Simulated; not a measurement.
BeRu:

```xyz
2
Lattice="2.4994 0.0000 0.0000 -1.2497 2.1645 0.0000 0.0000 0.0000 3.7955" Properties=species:S:1:pos:R:3 pbc="T T T"
Be    0.0000    0.0000    1.8978
Ru    1.2497    0.7215    0.0000
```

The cell was built by a generator and needn't be a form met in nature.

- Program: an electronic-structure code
- Task: single point
- Functional: PBE
- Potentials or basis: all-electron LAPW, scalar-relativistic
- Cutoff: 318 eV (chosen from the basis error)
- Basis error allowed: 0.001 eV/atom
- k mesh: 12 × 12 × 7
- Occupations: fermi-dirac, width 0.05 eV
- Spin: no spin polarisation

On this cell: pressure 36.6 GPa; largest force under 0.003 eV/Å; band gap on the k mesh none (metal or under the smearing width).

The same run follows on a disturbed copy (atoms moved at random, drawn with an rms of 0.05 Å):

```
CELL_PARAMETERS angstrom
2.49937 0.00000 0.00000
-1.24969 2.16452 0.00000
0.00000 0.00000 3.79552
ATOMIC_POSITIONS crystal
Be 0.95705 0.00387 0.49265
Ru 0.66683 0.32005 0.00231
```

Task: What does the disturbed cell give?

Result: The energy (extrapolated to zero smearing) moves by +17.0 meV/atom; pressure 37.2 GPa; largest force 0.559 eV/Å; band gap on the k mesh none (metal or under the smearing width).

Forces in eV/Å, atoms in the order of the input:
```
Be   0.394 -0.153  0.367
Ru  -0.394  0.153 -0.367
```

Stress tensor (GPa, compression positive):
```
50.73 -2.77  0.44
-2.77 49.89 -0.19
 0.44 -0.19 10.85
```

Caveats: the pressure on the cell as given is tens of GPa (some runs).

Cost: of two timed runs behind this (PBE single point; inputs of 2 atoms), the shorter took 19 s of wall time and the longer 1.8 min, on one thread of Arm Neoverse V2. Launch command: `dft run input.yaml --threads 1 --pin off --max-ram 3072MiB --backend cpu --events-out ev --progress --plain --runs-dir out`. The hosts were shared, so the times are rough. The program was a development build.
